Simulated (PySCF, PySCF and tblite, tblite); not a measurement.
# C₆H₁₁N: a scan of pyramidal angle, part 2 of 4

PySCF and tblite. Atoms count from 0.

## Step 9: Shieldings, coordinate held at -23.8: PBE0/pcSseg-1

The job: settings as JSON, then the geometry in Å.

```
{"job": {"kind": "nmr", "xc": "PBE0", "basis": "pcSseg-1", "every": 1, "pop": false}, "charge": 0, "multiplicity": 1}
C     -0.518794    -1.567286    -0.042527
C      0.799069    -1.443604    -0.084526
C      1.535976    -0.191831    -0.466408
C      1.156433     1.012187     0.420129
N     -0.141905     1.571656     0.160096
C     -1.295832     0.782843     0.495702
C     -1.498268    -0.477044    -0.371196
H     -0.948356    -2.515632     0.250701
H      1.415394    -2.293562     0.175362
H      1.308719     0.063497    -1.507361
H      2.610737    -0.362461    -0.391408
H      1.179267     0.703544     1.469842
H      1.893808     1.808041     0.278817
H     -0.214633     2.062691    -0.719300
H     -2.175081     1.427273     0.402048
H     -1.197890     0.483055     1.543784
H     -1.387840    -0.191278    -1.423225
H     -2.515609    -0.844222    -0.229653
```

Standard output:

```text
coarse grid: 14400 points
cycle   1  E = -289.5034419070  dE =  8.841e-01  |g| = 4.148e-01  |ddm| = 3.731e+00
cycle   2  E = -289.4969169054  dE =  6.525e-03  |g| = 4.658e-01  |ddm| = 9.108e-01
cycle   3  E = -289.5499783248  dE = -5.306e-02  |g| = 5.306e-02  |ddm| = 5.092e-01
cycle   4  E = -289.5504813066  dE = -5.030e-04  |g| = 1.730e-02  |ddm| = 6.561e-02
cycle   5  E = -289.5505352851  dE = -5.398e-05  |g| = 8.089e-03  |ddm| = 2.385e-02
cycle   6  E = -289.5505494676  dE = -1.418e-05  |g| = 6.233e-04  |ddm| = 7.891e-03
cycle   7  E = -289.5505495451  dE = -7.751e-08  |g| = 2.645e-04  |ddm| = 8.647e-04
final grid: 137336 points
cycle   8  E = -289.5929509629  dE = -4.878e-05  |g| = 8.607e-03  |ddm| = 3.320e-02
cycle   9  E = -289.5929442043  dE =  6.759e-06  |g| = 1.022e-02  |ddm| = 1.808e-02
cycle  10  E = -289.5929701344  dE = -2.593e-05  |g| = 6.776e-04  |ddm| = 9.919e-03
cycle  11  E = -289.5929702236  dE = -8.917e-08  |g| = 2.225e-04  |ddm| = 8.739e-04
cycle  12  E = -289.5929702333  dE = -9.725e-09  |g| = 7.486e-05  |ddm| = 2.511e-04
cycle  13  E = -289.5929702344  dE = -1.127e-09  |g| = 2.399e-05  |ddm| = 8.406e-05
cycle  14  E = -289.5929702346  dE = -1.456e-10  |g| = 3.074e-06  |ddm| = 2.251e-05
converged SCF energy = -289.5929702346

GIAO shielding tensors (ppm)
atom      isotropic    diamagn.    paramagn.     s11        s22        s33       span
  0 C       44.587     254.467    -209.880    -74.039     53.644    154.156    228.196
  1 C       44.521     254.472    -209.951    -74.180     53.581    154.162    228.342
  2 C      146.297     249.254    -102.956    135.068    139.228    164.595     29.527
  3 C      135.362     243.476    -108.114    121.827    135.919    148.341     26.514
  4 N      202.164     321.330    -119.166    176.604    200.945    228.941     52.337
  5 C      135.372     243.466    -108.094    121.786    135.931    148.400     26.614
  6 C      146.297     249.244    -102.947    135.073    139.257    164.562     29.489
  7 H       25.302      30.732      -5.429     23.031     25.487     27.388      4.357
  8 H       25.299      30.734      -5.435     23.026     25.484     27.387      4.361
  9 H       29.322      31.075      -1.752     27.134     28.024     32.809      5.675
 10 H       29.645      30.420      -0.775     25.118     28.056     35.760     10.642
 11 H       29.060      29.759      -0.699     24.740     28.830     33.609      8.869
 12 H       28.575      29.061      -0.487     22.940     28.208     34.576     11.636
 13 H       30.866      33.588      -2.723     23.593     30.592     38.412     14.820
 14 H       28.574      29.059      -0.484     22.943     28.207     34.573     11.629
 15 H       29.055      29.751      -0.696     24.722     28.829     33.613      8.892
 16 H       29.317      31.068      -1.750     27.120     28.022     32.810      5.690
 17 H       29.646      30.417      -0.772     25.116     28.060     35.760     10.644
```

It took 31 s on 1 thread of Intel Xeon Platinum 8488C, shared host; peak memory 0.83 GiB.

This run: HOMO -5.79 eV, LUMO 0.44 eV; dipole 0.66 D.

## Step 10: Shieldings, coordinate held at 32.3: PBE0/pcSseg-1

The job: settings as JSON, then the geometry in Å.

```
{"job": {"kind": "nmr", "xc": "PBE0", "basis": "pcSseg-1", "every": 1, "pop": false}, "charge": 0, "multiplicity": 1}
C     -0.515186    -1.603871     0.021567
C      0.801708    -1.479990    -0.019918
C      1.499351    -0.246543    -0.509831
C      1.141783     1.004427     0.303191
N     -0.149400     1.539174    -0.085689
C     -1.291090     0.775334     0.380421
C     -1.459740    -0.524892    -0.415932
H     -0.958835    -2.518347     0.390741
H      1.430748    -2.293328     0.315322
H      1.219361    -0.051872    -1.548722
H      2.578967    -0.395036    -0.466576
H      1.184960     0.760085     1.380487
H      1.888320     1.777174     0.100427
H     -0.230062     2.500848     0.226447
H     -2.179756     1.394100     0.229795
H     -1.219857     0.533660     1.456699
H     -1.287054    -0.287753    -1.469153
H     -2.487650    -0.871804    -0.305575
```

Standard output:

```text
coarse grid: 14400 points
cycle   1  E = -289.5048479962  dE =  8.782e-01  |g| = 4.150e-01  |ddm| = 3.730e+00
cycle   2  E = -289.4936573367  dE =  1.119e-02  |g| = 4.852e-01  |ddm| = 9.009e-01
cycle   3  E = -289.5511507447  dE = -5.749e-02  |g| = 5.198e-02  |ddm| = 5.181e-01
cycle   4  E = -289.5516069105  dE = -4.562e-04  |g| = 2.009e-02  |ddm| = 6.066e-02
cycle   5  E = -289.5516874995  dE = -8.059e-05  |g| = 7.197e-03  |ddm| = 2.401e-02
cycle   6  E = -289.5516984916  dE = -1.099e-05  |g| = 8.092e-04  |ddm| = 7.047e-03
cycle   7  E = -289.5516986269  dE = -1.353e-07  |g| = 3.195e-04  |ddm| = 9.920e-04
final grid: 137336 points
cycle   8  E = -289.5942403626  dE = -5.553e-05  |g| = 8.836e-03  |ddm| = 3.634e-02
cycle   9  E = -289.5942321700  dE =  8.193e-06  |g| = 1.071e-02  |ddm| = 1.808e-02
cycle  10  E = -289.5942605546  dE = -2.838e-05  |g| = 8.135e-04  |ddm| = 1.018e-02
cycle  11  E = -289.5942606828  dE = -1.282e-07  |g| = 2.636e-04  |ddm| = 1.024e-03
cycle  12  E = -289.5942606966  dE = -1.386e-08  |g| = 7.684e-05  |ddm| = 2.850e-04
cycle  13  E = -289.5942606978  dE = -1.161e-09  |g| = 2.421e-05  |ddm| = 8.544e-05
cycle  14  E = -289.5942606979  dE = -1.463e-10  |g| = 4.076e-06  |ddm| = 2.255e-05
converged SCF energy = -289.5942606979

GIAO shielding tensors (ppm)
atom      isotropic    diamagn.    paramagn.     s11        s22        s33       span
  0 C       44.288     254.188    -209.901    -75.566     54.219    154.210    229.776
  1 C       44.274     254.194    -209.920    -75.570     54.209    154.183    229.753
  2 C      150.619     247.170     -96.552    139.995    145.735    166.125     26.130
  3 C      133.749     244.964    -111.214    113.811    139.613    147.823     34.012
  4 N      198.551     317.744    -119.193    179.441    189.222    226.992     47.551
  5 C      133.775     244.963    -111.187    113.850    139.637    147.840     33.990
  6 C      150.668     247.169     -96.501    140.038    145.782    166.183     26.145
  7 H       25.338      30.605      -5.268     23.142     25.600     27.272      4.129
  8 H       25.335      30.605      -5.270     23.140     25.599     27.267      4.126
  9 H       29.153      29.856      -0.703     26.567     27.498     33.393      6.826
 10 H       29.564      29.775      -0.211     24.640     28.147     35.905     11.265
 11 H       29.248      30.107      -0.860     24.662     28.630     34.451      9.790
 12 H       28.732      29.502      -0.770     23.867     27.937     34.393     10.526
 13 H       30.289      31.561      -1.272     21.198     29.373     40.297     19.099
 14 H       28.735      29.500      -0.765     23.868     27.941     34.397     10.529
 15 H       29.251      30.107      -0.857     24.664     28.633     34.455      9.791
 16 H       29.156      29.855      -0.699     26.570     27.499     33.400      6.830
 17 H       29.568      29.772      -0.204     24.643     28.150     35.912     11.269
```

Run time: 31 s. Hardware: 1 thread of Intel Xeon Platinum 8488C, shared host; peak memory 0.85 GiB.

In short: HOMO -6.34 eV, LUMO 0.50 eV; dipole 1.04 D.

## Step 11: Shieldings, coordinate held at 12.1: PBE0/pcSseg-1

The job: settings as JSON, then the geometry in Å.

```
{"job": {"kind": "nmr", "xc": "PBE0", "basis": "pcSseg-1", "every": 1, "pop": false}, "charge": 0, "multiplicity": 1}
C     -0.516412    -1.595352    -0.000226
C      0.800897    -1.470843    -0.041610
C      1.511204    -0.232505    -0.502807
C      1.161194     1.000513     0.349077
N     -0.142901     1.511841     0.048791
C     -1.306203     0.766745     0.428154
C     -1.473241    -0.514316    -0.408229
H     -0.955557    -2.519387     0.351355
H      1.425703    -2.294845     0.276049
H      1.231383    -0.013648    -1.537098
H      2.589565    -0.392187    -0.465328
H      1.249096     0.725059     1.416589
H      1.890041     1.787618     0.143736
H     -0.241060     2.492275    -0.123054
H     -2.180879     1.402894     0.276138
H     -1.271928     0.484842     1.497018
H     -1.305982    -0.252734    -1.456824
H     -2.498252    -0.872143    -0.303407
```

Standard output:

```text
coarse grid: 14400 points
cycle   1  E = -289.4989248080  dE =  9.075e-01  |g| = 4.213e-01  |ddm| = 3.740e+00
cycle   2  E = -289.4850950028  dE =  1.383e-02  |g| = 5.037e-01  |ddm| = 9.308e-01
cycle   3  E = -289.5465206367  dE = -6.143e-02  |g| = 4.668e-02  |ddm| = 5.467e-01
cycle   4  E = -289.5468796764  dE = -3.590e-04  |g| = 2.041e-02  |ddm| = 6.283e-02
cycle   5  E = -289.5469661734  dE = -8.650e-05  |g| = 6.743e-03  |ddm| = 2.530e-02
cycle   6  E = -289.5469757592  dE = -9.586e-06  |g| = 6.796e-04  |ddm| = 6.531e-03
final grid: 137336 points
cycle   7  E = -289.5894085256  dE = -4.993e-05  |g| = 9.143e-03  |ddm| = 3.501e-02
cycle   8  E = -289.5893990584  dE =  9.467e-06  |g| = 1.121e-02  |ddm| = 1.937e-02
cycle   9  E = -289.5894300637  dE = -3.101e-05  |g| = 7.217e-04  |ddm| = 1.083e-02
cycle  10  E = -289.5894301637  dE = -1.000e-07  |g| = 2.517e-04  |ddm| = 9.682e-04
cycle  11  E = -289.5894301762  dE = -1.252e-08  |g| = 6.795e-05  |ddm| = 2.699e-04
cycle  12  E = -289.5894301771  dE = -9.181e-10  |g| = 1.761e-05  |ddm| = 8.031e-05
converged SCF energy = -289.5894301771

GIAO shielding tensors (ppm)
atom      isotropic    diamagn.    paramagn.     s11        s22        s33       span
  0 C       44.556     254.144    -209.589    -74.529     54.032    154.164    228.694
  1 C       44.591     254.138    -209.548    -74.464     54.063    154.173    228.637
  2 C      147.064     247.781    -100.716    134.535    141.085    165.573     31.038
  3 C      136.756     242.997    -106.241    118.107    141.269    150.892     32.784
  4 N      220.502     322.328    -101.826    179.682    238.369    243.454     63.772
  5 C      136.739     243.002    -106.263    118.098    141.274    150.845     32.747
  6 C      147.072     247.786    -100.714    134.513    141.126    165.577     31.064
  7 H       25.291      30.588      -5.297     23.050     25.576     27.246      4.197
  8 H       25.293      30.587      -5.294     23.054     25.577     27.249      4.195
  9 H       29.189      30.180      -0.991     26.704     27.728     33.135      6.431
 10 H       29.630      29.991      -0.361     24.838     28.099     35.953     11.115
 11 H       28.945      29.322      -0.377     23.799     28.730     34.307     10.508
 12 H       28.800      29.249      -0.449     23.733     28.172     34.494     10.761
 13 H       30.021      32.863      -2.842     21.190     28.324     40.549     19.359
 14 H       28.799      29.248      -0.449     23.728     28.175     34.494     10.766
 15 H       28.947      29.325      -0.378     23.806     28.734     34.302     10.496
 16 H       29.192      30.178      -0.986     26.709     27.727     33.139      6.430
 17 H       29.632      29.991      -0.360     24.843     28.098     35.954     11.111
```

Run time: 23 s. Hardware: 1 thread of Intel Xeon Platinum 8488C, shared host; peak memory 0.83 GiB.

In short: HOMO -5.73 eV, LUMO 0.54 eV; dipole 0.97 D.

## Step 12: Shieldings, coordinate held at -12.6: PBE0/pcSseg-1

The job: settings as JSON, then the geometry in Å.

```
{"job": {"kind": "nmr", "xc": "PBE0", "basis": "pcSseg-1", "every": 1, "pop": false}, "charge": 0, "multiplicity": 1}
C     -0.519577    -1.572055    -0.042358
C      0.798755    -1.448569    -0.084591
C      1.549224    -0.204416    -0.467323
C      1.160012     1.010470     0.402297
N     -0.140461     1.533239     0.119571
C     -1.301492     0.780400     0.479669
C     -1.511389    -0.491755    -0.369496
H     -0.942922    -2.524354     0.249426
H      1.408971    -2.304333     0.173436
H      1.337634     0.041651    -1.513454
H      2.621618    -0.382005    -0.374172
H      1.189342     0.711338     1.457439
H      1.890558     1.809397     0.250093
H     -0.227924     2.228106    -0.597138
H     -2.175440     1.429085     0.376507
H     -1.209859     0.488524     1.533213
H     -1.417069    -0.217404    -1.425646
H     -2.523562    -0.865749    -0.208799
```

Standard output:

```text
coarse grid: 14400 points
cycle   1  E = -289.5000648530  dE =  8.979e-01  |g| = 4.188e-01  |ddm| = 3.740e+00
cycle   2  E = -289.4900004466  dE =  1.006e-02  |g| = 4.858e-01  |ddm| = 9.309e-01
cycle   3  E = -289.5473952681  dE = -5.739e-02  |g| = 4.987e-02  |ddm| = 5.370e-01
cycle   4  E = -289.5478267642  dE = -4.315e-04  |g| = 1.883e-02  |ddm| = 6.709e-02
cycle   5  E = -289.5478954957  dE = -6.873e-05  |g| = 7.618e-03  |ddm| = 2.499e-02
cycle   6  E = -289.5479079147  dE = -1.242e-05  |g| = 6.066e-04  |ddm| = 7.455e-03
cycle   7  E = -289.5479079858  dE = -7.112e-08  |g| = 2.704e-04  |ddm| = 8.294e-04
final grid: 137336 points
cycle   8  E = -289.5901993645  dE = -4.651e-05  |g| = 8.501e-03  |ddm| = 3.260e-02
cycle   9  E = -289.5901923066  dE =  7.058e-06  |g| = 1.020e-02  |ddm| = 1.831e-02
cycle  10  E = -289.5902181501  dE = -2.584e-05  |g| = 6.722e-04  |ddm| = 1.006e-02
cycle  11  E = -289.5902182368  dE = -8.674e-08  |g| = 2.365e-04  |ddm| = 8.801e-04
cycle  12  E = -289.5902182480  dE = -1.114e-08  |g| = 7.101e-05  |ddm| = 2.600e-04
cycle  13  E = -289.5902182490  dE = -9.927e-10  |g| = 2.726e-05  |ddm| = 8.646e-05
converged SCF energy = -289.5902182490

GIAO shielding tensors (ppm)
atom      isotropic    diamagn.    paramagn.     s11        s22        s33       span
  0 C       44.829     254.227    -209.398    -73.284     53.874    153.898    227.181
  1 C       44.775     254.228    -209.453    -73.425     53.832    153.917    227.342
  2 C      145.513     248.651    -103.137    134.693    137.699    164.149     29.456
  3 C      135.967     242.956    -106.989    119.799    138.393    149.710     29.911
  4 N      217.334     322.861    -105.527    180.134    234.674    237.193     57.059
  5 C      135.991     242.950    -106.959    119.786    138.394    149.792     30.006
  6 C      145.526     248.643    -103.117    134.767    137.687    164.125     29.358
  7 H       25.306      30.585      -5.279     23.001     25.504     27.414      4.412
  8 H       25.302      30.584      -5.282     22.998     25.499     27.409      4.411
  9 H       29.275      30.729      -1.454     26.986     27.909     32.931      5.944
 10 H       29.691      30.314      -0.623     25.101     28.106     35.865     10.764
 11 H       28.941      29.527      -0.587     24.125     28.963     33.734      9.609
 12 H       28.605      29.039      -0.434     23.073     28.230     34.513     11.440
 13 H       30.444      33.669      -3.225     22.534     29.401     39.397     16.863
 14 H       28.606      29.035      -0.429     23.077     28.228     34.513     11.437
 15 H       28.940      29.526      -0.586     24.113     28.966     33.741      9.628
 16 H       29.276      30.726      -1.451     26.980     27.908     32.938      5.958
 17 H       29.692      30.311      -0.619     25.097     28.111     35.866     10.770
```

Run time: 25 s. Hardware: 1 thread of Intel Xeon Platinum 8488C, shared host; peak memory 0.87 GiB.

This run: HOMO -5.63 eV, LUMO 0.50 eV; dipole 0.68 D.

## Step 13: Shieldings, coordinate held at -32.1: PBE0/pcSseg-1

The job: settings as JSON, then the geometry in Å.

```
{"job": {"kind": "nmr", "xc": "PBE0", "basis": "pcSseg-1", "every": 1, "pop": false}, "charge": 0, "multiplicity": 1}
C     -0.518645    -1.565111    -0.043106
C      0.798735    -1.442078    -0.083362
C      1.519644    -0.182026    -0.464281
C      1.151193     1.013406     0.433288
N     -0.143725     1.611718     0.186029
C     -1.288136     0.785648     0.508466
C     -1.483436    -0.462940    -0.371713
H     -0.955536    -2.510741     0.246394
H      1.419393    -2.289644     0.171853
H      1.276489     0.078788    -1.500829
H      2.596699    -0.345149    -0.407853
H      1.179211     0.705790     1.482388
H      1.895369     1.803333     0.291139
H     -0.202003     1.907825    -0.784687
H     -2.172766     1.424571     0.418609
H     -1.194591     0.481521     1.554835
H     -1.360355    -0.168459    -1.420677
H     -2.505340    -0.823640    -0.246291
```

Standard output:

```text
coarse grid: 14400 points
cycle   1  E = -289.5049399771  dE =  8.713e-01  |g| = 4.098e-01  |ddm| = 3.722e+00
cycle   2  E = -289.5013258687  dE =  3.614e-03  |g| = 4.470e-01  |ddm| = 8.810e-01
cycle   3  E = -289.5505063834  dE = -4.918e-02  |g| = 5.478e-02  |ddm| = 4.800e-01
cycle   4  E = -289.5510534424  dE = -5.471e-04  |g| = 1.613e-02  |ddm| = 6.331e-02
cycle   5  E = -289.5510976731  dE = -4.423e-05  |g| = 8.282e-03  |ddm| = 2.277e-02
cycle   6  E = -289.5511126416  dE = -1.497e-05  |g| = 6.708e-04  |ddm| = 8.010e-03
cycle   7  E = -289.5511127337  dE = -9.209e-08  |g| = 2.662e-04  |ddm| = 9.277e-04
final grid: 137336 points
cycle   8  E = -289.5937259682  dE = -5.351e-05  |g| = 8.726e-03  |ddm| = 3.497e-02
cycle   9  E = -289.5937196080  dE =  6.360e-06  |g| = 1.023e-02  |ddm| = 1.773e-02
cycle  10  E = -289.5937457156  dE = -2.611e-05  |g| = 6.642e-04  |ddm| = 9.711e-03
cycle  11  E = -289.5937458034  dE = -8.782e-08  |g| = 1.888e-04  |ddm| = 8.598e-04
cycle  12  E = -289.5937458099  dE = -6.528e-09  |g| = 8.477e-05  |ddm| = 2.411e-04
cycle  13  E = -289.5937458114  dE = -1.509e-09  |g| = 1.644e-05  |ddm| = 8.636e-05
cycle  14  E = -289.5937458115  dE = -6.503e-11  |g| = 3.948e-06  |ddm| = 1.700e-05
converged SCF energy = -289.5937458115

GIAO shielding tensors (ppm)
atom      isotropic    diamagn.    paramagn.     s11        s22        s33       span
  0 C       44.287     254.678    -210.391    -74.861     53.531    154.189    229.049
  1 C       44.282     254.658    -210.376    -74.938     53.536    154.247    229.185
  2 C      146.808     249.630    -102.823    135.061    140.488    164.873     29.812
  3 C      134.873     243.889    -109.016    122.995    133.789    147.834     24.839
  4 N      188.636     320.190    -131.554    170.894    172.957    222.057     51.163
  5 C      134.797     243.910    -109.113    122.896    133.706    147.789     24.893
  6 C      146.775     249.603    -102.828    135.048    140.475    164.801     29.753
  7 H       25.302      30.848      -5.546     23.064     25.480     27.361      4.298
  8 H       25.301      30.845      -5.545     23.066     25.477     27.358      4.291
  9 H       29.372      31.263      -1.891     27.200     28.082     32.835      5.635
 10 H       29.557      30.443      -0.886     25.040     27.981     35.648     10.607
 11 H       29.207      29.895      -0.689     25.245     28.684     33.691      8.446
 12 H       28.591      29.137      -0.546     22.924     28.222     34.627     11.702
 13 H       31.210      33.487      -2.277     24.654     31.462     37.515     12.861
 14 H       28.579      29.130      -0.550     22.912     28.209     34.617     11.706
 15 H       29.204      29.907      -0.703     25.247     28.688     33.675      8.428
 16 H       29.366      31.240      -1.873     27.188     28.063     32.848      5.660
 17 H       29.554      30.440      -0.887     25.039     27.981     35.642     10.602
```

Run time: 25 s. Hardware: 1 thread of Intel Xeon Platinum 8488C, shared host; peak memory 0.85 GiB.

Key values: HOMO -6.01 eV, LUMO 0.38 eV; dipole 0.88 D.

(Part 2 of 4 ends here.)
